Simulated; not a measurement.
# Fe3Pb: one candidate structure, part 3 of 3

Aim: relax Fe3Pb from this start, A15 type (Pm-3n, No. 223), and see where it ends.

DFT PBE, scalar-relativistic, plane waves, PAW. The steps go on from the part before.

### 4 The relaxation

input.yaml reads:

```yaml
crystal:
  lattice:
    - [4.9478572573, 0.0, 0.0]
    - [0.0, 4.9478572573, 0.0]
    - [0.0, 0.0, 4.9478572573]
  atoms:
    - { symbol: Fe, position: [0.0, 0.5, 0.25], spin: 2.95 }
    - { symbol: Fe, position: [0.0, 0.5, 0.75], spin: 2.95 }
    - { symbol: Fe, position: [0.25, 0.0, 0.5], spin: 2.95 }
    - { symbol: Fe, position: [0.75, 0.0, 0.5], spin: 2.95 }
    - { symbol: Fe, position: [0.5, 0.75, 0.0], spin: 2.95 }
    - { symbol: Fe, position: [0.5, 0.25, 0.0], spin: 2.95 }
    - { symbol: Pb, position: [0.0, 0.0, 0.0] }
    - { symbol: Pb, position: [0.5, 0.5, 0.5] }
basis:
  ecutwfc: 420
kpoints:
  mp_grid: { grid: [8, 8, 8] }
hamiltonian:
  xc: pbe
scf:
  occupations: { method: gaussian, width: 0.1 }
output:
  forces: true
  stress: true
  eigenvalues: true
  populations: true
magnetization:
  spin_polarized: true
relax:
  adjacent_minimum: "off"
  f_tol: 0.01
  max_steps: 80
  cell: { stress_tol: 0.05 }
```

Started as:

```
$ dft run input.yaml --threads 1 --pin off --max-ram 2560MiB --backend cpu --events-out ev --progress --plain --runs-dir out
```

The program printed:

```text
Warning: RAYON_NUM_THREADS=1 ignored (pool sized by the plan → 1); use --threads N
Engine: dft, aarch64-unknown-linux-gnu
Pseudopotentials: kind: paw
Pseudopotential: Fe, paw, valence charge 16, recommended cutoff 420 eV (normal), Fe.paw
Pseudopotential: Pb, paw, valence charge 14, recommended cutoff 420 eV (normal), Pb.paw
Functional definition: PBE
  parameter kappa = 0.804
  parameter beta = 0.06672455060314922
  exchange = pbe_x(kappa = kappa, mu = beta*pi^2/3)
  correlation = pbe_c(beta = beta)
Crystal: 8 atoms, lattice volume = 121.130 Å³
Basis set: ecut = 420 eV, 2373 PW (Γ), exchange–correlation on 72×72×72 points (8 copies of the dense FFT grid, shifted against one another)
Bands: 86, of which v1, the nominal top of the filled ones, is band 62 counted from 1 (61 counted from 0)
Symmetry: 48 space group operations
Space group: Pm-3n (ITA 223), of the structure as read, at distance tolerance 4.9e-5 Å
Magnetic group: BNS 223.104 (UNI 1606), of the structure as read, at distance tolerance 4.9e-5 Å
k-points: 35 of 512
Non-local potential: Fe, projectors of the file, l = 0: 3, l = 1: 2, l = 2: 3, l = 3: 1
Non-local potential: Pb, projectors of the file, l = 0: 2, l = 1: 2, l = 2: 2, l = 3: 2
PAW form: soft (Blöchl's): semilocal exchange-correlation on the pseudo side does not see the compensation charge
PAW one-centre angular grid: Fe, 590 points (default); XC on 64 Gauss nodes
PAW one-centre angular grid: Pb, 590 points (default); XC on 64 Gauss nodes
Initial density: superposition of atomic densities (chi_scale 0.1, normalization cell, long waves kept (reshape's long-wave potential 0.00 eV rms))
Starting moments: Σ|m| = 17.7 μB on 6 of 8 sites
Initial wavefunctions: pseudopotential atomic-orbital guess
Functional: x = pbe(κ = 0.804, μ = 0.2195149727645171), c = pbe(β = 0.06672455060314922)
SCF iter   1: F=—  HF=-50688.467457 eV  |F-HF|=—  |Δ(HF+E_count)|=         —  Δρ=3.55e-2 (↑3.55e-2 ↓3.11e-2)  dr2=6.00e0  dr2_m=4.84e-1  M=16.281 μB ∫|m|=17.065 μB  β_m=0.30  ethr=3.10e-3  ⟨swp⟩=5.7  Hψ=22729  notcnv=0  defer=120
Mixer restart at iter 1: flushing history
preconditioner: auto → Kerker (q_TF=auto, 2.739 Å⁻¹)  [metal: Δε(μ)=0.025 eV  Ē_g=10.597 eV  σ=0.100 eV  W_gap=0.14  n_scr=32 (ndim 8)  ℏωp=29.4 eV  f_vac=0.000  D(μ)=3.99/eV (n_scr^D=26)]
spin=Collinear: Kerker preconditioning applied to the charge; magnetization (m = ρ↑ − ρ↓) channel mixes plain (no charge-response kernel on spin).
SCF iter   2: F=—  HF=-50690.432223 eV  |F-HF|=—  |Δ(HF+E_count)|=    1.96e0  Δρ=2.44e-2 (↑2.28e-2 ↓2.44e-2)  dr2=3.68e0  dr2_m=2.05e-1  M=16.099 μB ∫|m|=16.983 μB  β_m=0.62  ethr=3.10e-3  ⟨swp⟩=2.9  Hψ=8012  notcnv=0  defer=772
SCF iter   3: F=—  HF=-50692.505193 eV  |F-HF|=—  |Δ(HF+E_count)|=    2.07e0  Δρ=1.02e-2 (↑7.54e-3 ↓1.02e-2)  dr2=6.73e-1  dr2_m=4.63e-3  M=15.663 μB ∫|m|=16.808 μB  β_m=0.73  ethr=2.96e-3  ⟨swp⟩=3.0  Hψ=10081  notcnv=0  defer=771
SCF iter   4: F=—  HF=-50692.293511 eV  |F-HF|=—  |Δ(HF+E_count)|=   2.12e-1  Δρ=1.13e-2 (↑1.13e-2 ↓5.25e-3)  dr2=1.54e-1  dr2_m=1.38e-2  M=15.512 μB ∫|m|=16.706 μB  β_m=0.68  ethr=5.43e-4  ⟨swp⟩=3.1  Hψ=10176  notcnv=0  defer=762
SCF iter   5: F=—  HF=-50692.326795 eV  |F-HF|=—  |Δ(HF+E_count)|=         —  Δρ=2.62e-3 (↑2.32e-3 ↓2.62e-3)  dr2=1.69e-2  dr2_m=4.71e-4  M=15.579 μB ∫|m|=16.748 μB  β_m=0.68  ethr=1.24e-4  ⟨swp⟩=2.4  Hψ=10133  notcnv=0  defer=762
Mixer restart at iter 5: flushing history
SCF iter   6: F=—  HF=-50692.348751 eV  |F-HF|=—  |Δ(HF+E_count)|=   2.20e-2  Δρ=1.30e-3 (↑8.67e-4 ↓1.30e-3)  dr2=1.23e-3  dr2_m=9.43e-4  M=15.630 μB ∫|m|=16.786 μB  β_m=0.78  ethr=1.36e-5  ⟨swp⟩=2.6  Hψ=10649  notcnv=0  defer=762
SCF iter   7: F=—  HF=-50692.351429 eV  |F-HF|=—  |Δ(HF+E_count)|=   2.68e-3  Δρ=1.30e-3 (↑5.78e-4 ↓1.30e-3)  dr2=3.67e-3  dr2_m=1.93e-4  M=15.655 μB ∫|m|=16.804 μB  β_m=0.89  ethr=9.89e-7  ⟨swp⟩=2.0  Hψ=9565  notcnv=0  defer=762
SCF iter   8: F=—  HF=-50692.351474 eV  |F-HF|=—  |Δ(HF+E_count)|=   4.54e-5  Δρ=8.47e-4 (↑8.47e-4 ↓6.85e-4)  dr2=1.51e-3  dr2_m=1.06e-5  M=15.673 μB ∫|m|=16.820 μB  β_m=0.86  ethr=9.89e-7  ⟨swp⟩=2.0  Hψ=10433  notcnv=0  defer=762
SCF iter   9: F=—  HF=-50692.351495 eV  |F-HF|=—  |Δ(HF+E_count)|=   2.07e-5  Δρ=3.56e-4 (↑3.56e-4 ↓2.37e-4)  dr2=2.13e-4  dr2_m=4.64e-6  M=15.668 μB ∫|m|=16.815 μB  β_m=0.93  ethr=9.89e-7  ⟨swp⟩=2.0  Hψ=7692  notcnv=0  defer=762
SCF iter  10: F=—  HF=-50692.351523 eV  |F-HF|=—  |Δ(HF+E_count)|=   2.78e-5  Δρ=6.75e-5 (↑6.75e-5 ↓3.38e-5)  dr2=5.25e-6  dr2_m=4.23e-7  M=15.665 μB ∫|m|=16.813 μB  β_m=0.94  ethr=1.71e-7  ⟨swp⟩=2.3  Hψ=8677  notcnv=0  defer=762
SCF iter  11: F=—  HF=-50692.351520 eV  |F-HF|=—  |Δ(HF+E_count)|=   3.13e-6  Δρ=9.47e-6 (↑8.80e-6 ↓9.47e-6)  dr2=2.15e-7  dr2_m=2.14e-9  M=15.664 μB ∫|m|=16.812 μB  β_m=0.97  ethr=4.24e-9  ⟨swp⟩=2.1  Hψ=10251  notcnv=0  defer=762
SCF iter  12: F=—  HF=-50692.351520 eV  |F-HF|=—  |Δ(HF+E_count)|=   1.13e-7  Δρ=2.51e-6 (↑1.65e-6 ↓2.51e-6)  dr2=1.32e-8  dr2_m=3.89e-10  M=15.664 μB ∫|m|=16.812 μB  β_m=0.98  ethr=1.74e-10  ⟨swp⟩=2.3  Hψ=9709  notcnv=0  defer=762
SCF iter  13: F=-50692.351520 eV  HF=-50692.351520 eV  |F-HF|=2.24e-9  |Δ(HF+E_count)|=   2.50e-9  Δρ=9.39e-7 (↑5.26e-7 ↓9.39e-7)  dr2=2.49e-9  dr2_m=6.04e-11  M=15.664 μB ∫|m|=16.812 μB  ethr=1.07e-11  ⟨swp⟩=10.2  Hψ=31667  notcnv=0
SCF 1 converged in 13 iterations: F = -50692.351520 eV  dr2 = 2.49e-9
relax step   1: F+E_penalty+E_count = -50692.35151993 eV  Δ(F+E_penalty+E_count) = +0.000e0 eV  max|allowed force component| = 9.541e-18 eV/Å  Δτ_max = 0.0000 Å  P = -0.844 GPa  Ω = 121.130 Å³  (13 SCF iters, dr2 threshold 1.00e-7 eV, accepted)
[... 17 lines left out ...]
relax step   2: F+E_penalty+E_count = -50692.35418756 eV  Δ(F+E_penalty+E_count) = -2.668e-3 eV  max|allowed force component| = 2.111e-17 eV/Å  Δτ_max = 0.0000 Å  P = +0.144 GPa  Ω = 120.092 Å³  energy of the carried Pulay correction = +3.776e-4 eV  (8 SCF iters, dr2 threshold 8.00e-7 eV, accepted)
[... 12 lines left out ...]
relax step   3: F+E_penalty+E_count = -50692.35419940 eV  Δ(F+E_penalty+E_count) = -1.184e-5 eV  max|allowed force component| = 1.677e-17 eV/Å  Δτ_max = 0.0000 Å  P = -0.002 GPa  Ω = 120.242 Å³  energy of the carried Pulay correction = +3.228e-4 eV  (7 SCF iters, dr2 threshold 5.18e-8 eV, accepted)
[... 13 lines left out ...]
relax step   4: F+E_penalty+E_count = -50692.35384773 eV  Δ(F+E_penalty+E_count) = +3.517e-4 eV  max|allowed force component| = 1.532e-17 eV/Å  Δτ_max = 0.0000 Å  P = +0.001 GPa  Ω = 120.242 Å³  stress off target by 5.79e-4 GPa  SCF on the basis re-selected at this cell (its energy is not comparable with the rows above)  (8 SCF iters)
basis re-selected at this cell: Δ(F+E_penalty+E_count) = +3.517e-4 eV, ΔP = +0.002 GPa vs the last step (what re-selecting the basis moved, of the pressure what is left beyond the Pulay correction that the steps carried, after the strain that the cell walked since its last selection, with what the two solves' SCF thresholds leave and, on support functions, any second-order correction that the steps lacked; it is no measure of the basis error at this ecutwfc). This SCF's stress stands 5.79e-4 GPa from its target on what of the cell is left free (relax.cell.stress_tol is 5.00e-2 GPa) and its largest allowed force component is 1.53e-17 eV/Å (relax.f_tol is 1.00e-2 eV/Å): within both
SCF converged after 8 iterations
Magnetization: 15.5967 μB (69.7984 up, 54.2016 down)
Absolute magnetization: 16.7400 μB (∫|ρ↑−ρ↓|, with the PAW one-centre terms)
Spin contamination: 0.3699 ħ² per cell (⟨S²⟩ above its minimum at these occupations)
Per-site moments (μB) at R_I (Å): [(2.644150452510804, 1.017995922896748), (2.6441504525108046, 1.017995922896748), (2.644150452510804, 1.017995922896748), (2.644150452510804, 1.017995922896748), (2.644150452510805, 1.017995922896748), (2.6441504525108055, 1.017995922896748), (-0.04601760275427429, 1.1381540422073817), (-0.046017602754272996, 1.1381540422073817)]
Free energy (F): -50692.353848 eV
Harris-Foulkes:  -50692.353848 eV  (|F-HF|=2.91e-11)
Internal energy: -50692.329521 eV  (E = F + TS)
E sigma→0 (E₀):  -50692.341684 eV
Entropy (-TS):   -0.024327 eV (-3.041 meV/atom)
Fermi energy:    16.445384 eV
--- Per-component energies (eV) ---
  E_band       = -1414.302758
  E_kinetic    = 2677.587990
  E_local      = -15639.184702  (includes V_loc(G=0)·N_el)
  E_nonlocal   = 2041.757291
  E_hartree    = 6590.257622
  E_xc         = -1139.093926
  E_vxc        = -1163.887736  (∫ρ·V_xc dr)
  E_paw        = -29039.174791  (= ΣΔE_a)
  E_vpaw       = -2511.095387  (= ΣTr[D̂ρ^β])
  E_aug_tail   = 0.004436  (compensation charges beyond the density's cutoff)
  E_ewald      = -16184.483442
  E_smearing   = -0.024327  (= −TS)
  E_closure    = -0.000000  (closes the sum)
  Σ components = -50692.353848   (vs F -50692.353848, Δ=0.00e0)
--- Forces (eV/Å), atoms counted from 1 ---
  atom   1  Fe    -0.00000000    -0.00000000     0.00000000
  atom   2  Fe     0.00000000     0.00000000    -0.00000000
  atom   3  Fe     0.00000000     0.00000000    -0.00000000
  atom   4  Fe    -0.00000000    -0.00000000     0.00000000
  atom   5  Fe    -0.00000000     0.00000000    -0.00000000
  atom   6  Fe     0.00000000     0.00000000     0.00000000
  atom   7  Pb    -0.00000000     0.00000000     0.00000000
  atom   8  Pb     0.00000000     0.00000000     0.00000000
  max |Σ_I F_I| component: 1.62e-17 eV/Å
--- Stress (GPa, compression-positive) ---
        0.000579      -0.000000       0.000000
       -0.000000       0.000579       0.000000
        0.000000       0.000000       0.000579
  P = ⅓ Tr σ = 0.0006 GPa (0.006 kbar)
--- Band table (eV; the first three rows and the last of 70) ---
  k-point 0 ↑: bands = ["-72.0207", "-72.0146", "-72.0146", "-71.9847", "-71.9847", "-71.9847", "-38.1308", "-38.1308", "-38.1308", "-38.1254", "-38.1254", "-38.1101", "-38.0937", "-38.0937", "-38.0937", "-38.0904", "-38.0904", "-38.0904", "-38.0797", "-38.0797", "-38.0797", "-37.8551", "-37.8551", "-37.8551", "-0.4782", "-0.4782", "-0.4347", "-0.4347", "-0.4283", "-0.4283", "-0.4283", "-0.3604", "-0.3604", "-0.3604", "4.9696", "7.3232", "11.9487", "11.9487", "11.9487", "12.3488", "12.3488", "12.3488", "12.4253", "12.4253", "12.7946", "12.8833", "12.8833", "12.8833", "13.2542", "13.7332", "13.7332", "13.7414", "13.7414", "13.7414", "14.3699", "14.3699", "14.3699", "14.8627", "14.8627", "14.9462", "14.9462", "14.9462", "14.9466", "14.9466", "14.9466", "15.6307", "16.2981", "16.2981", "16.2981", "16.5622", "16.5622", "18.1959", "19.7746", "19.7746", "19.7746", "21.8193", "21.8193", "22.3199", "22.3199", "22.3199", "23.2648", "23.2648", "23.2648", "25.7999", "26.8608", "26.8608"]
[... 3 lines left out ...]
--- Relaxed structure (3 steps of the walk, 3 accepted, 1 SCFs on fresh bases) ---
  F+E_penalty+E_count = -50692.35384773 eV   max|allowed force component| = 1.532e-17 eV/Å   (the final SCF, on the basis selected at the relaxed cell)
  cell:  # Å, volume = 120.2420 Å³
    - [4.935737807984233, 2.407412430484045e-35, 8.024708101613482e-35]
    - [1.2037062152420222e-34, 4.935737807984233, -1.6049416203226965e-35]
    - [8.024708101613482e-35, -1.6049416203226965e-35, 4.935737807984233]
  atoms:
    - { symbol: Fe, position: [2.2262496990699884e-35, 0.5, 0.25] }
    - { symbol: Fe, position: [1.0909510477514289e-35, 0.5, 0.75] }
    - { symbol: Fe, position: [0.25, -1.6522650014725468e-35, 0.5] }
    - { symbol: Fe, position: [0.75, 8.616105835899782e-36, 0.5] }
    - { symbol: Fe, position: [0.5, 0.75, 4.561467795476356e-37] }
    - { symbol: Fe, position: [0.5, 0.25, 4.561467795476356e-37] }
    - { symbol: Pb, position: [-2.065331251840682e-36, 1.9158164741000696e-35, 1.2670743876323211e-36] }
    - { symbol: Pb, position: [0.5, 0.5, 0.5] }
--- Löwdin populations: 8 sites ---
  site symbol       q [e]    m [muB]
     0     Fe     15.5375     2.6843
     1     Fe     15.5375     2.6843
     2     Fe     15.5375     2.6843
     3     Fe     15.5375     2.6843
     4     Fe     15.5375     2.6843
     5     Fe     15.5375     2.6843
     6     Pb     14.7620    -0.1133
     7     Pb     14.7620    -0.1133
  spilling = 0.010088 (of n_electrons = 124.000000)
```

Wall time 4.6 min (1 thread of Arm Neoverse V1, shared host); peak memory 0.83 GiB.

Relaxation path:

```csv
step,energy from step 1 (eV/cell),largest force component (eV/Å),pressure (GPa),volume (Å³)
1,0.0000,0.0000,-0.84,121.13
2,-0.0027,0.0000,0.14,120.09
3,-0.0027,0.0000,0.00,120.24
4,-0.0023,0.0000,0.00,120.24
```

Step 1 is the start. Step 4 repeats the geometry before it on a plane-wave basis chosen anew for that cell, so its energy need not be comparable with the rows above.

|  | before | after | change |
| --- | --- | --- | --- |
| a (Å) | 4.948 | 4.936 | -0.2 % |
| b (Å) | 4.948 | 4.936 | -0.2 % |
| c (Å) | 4.948 | 4.936 | -0.2 % |
| volume (Å³/atom) | 15.14 | 15.03 | -0.7 % |
| shortest distance (Å) | 2.474 | 2.468 | -0.2 % |
| space group (0.01 Å) | Pm-3n | Pm-3n | same |

Forces and stress were held to the start's 48 operations: a distortion of lower symmetry was not tested.

Site by site:

| atom | moment in the atom's sphere (μB) | Löwdin electrons |
| --- | --- | --- |
| Fe1 | 2.64 | 15.54 |
| Fe2 | 2.64 | 15.54 |
| Fe3 | 2.64 | 15.54 |
| Fe4 | 2.64 | 15.54 |
| Fe5 | 2.64 | 15.54 |
| Fe6 | 2.64 | 15.54 |
| Pb7 | -0.05 | 14.76 |
| Pb8 | -0.05 | 14.76 |

The Löwdin counts miss 1.25 of the 124 electrons, which the atomic orbitals do not span, so they are no charges.

### 5 Results

What follows sums up all 3 parts. Changes of volume or cell count from the first structure of part 1.

Formation energies count from the elements, computed with the same settings in runs not shown here.

```
                          quantity                                                                      value
                              cell  a = 4.936 Å, b = 4.936 Å, c = 4.936 Å, α = 90.00°, β = 90.00°, γ = 90.00°
                       space group                                                            Pm-3n (No. 223)
                            volume                                                              15.03 Å³/atom
                   gap on the mesh                                                               none (metal)
formation energy from the elements                                                             +0.424 eV/atom
                    largest moment                                                                    2.64 μB
```

The space group stayed Pm-3n, and from the first guess the volume went from 16.45 to 15.03 Å³/atom. The formation energy of +0.42 eV/atom is positive, so the elements lie lower than this structure; another structure of the compound can lie lower. Spin-orbit coupling is left out for Pb.
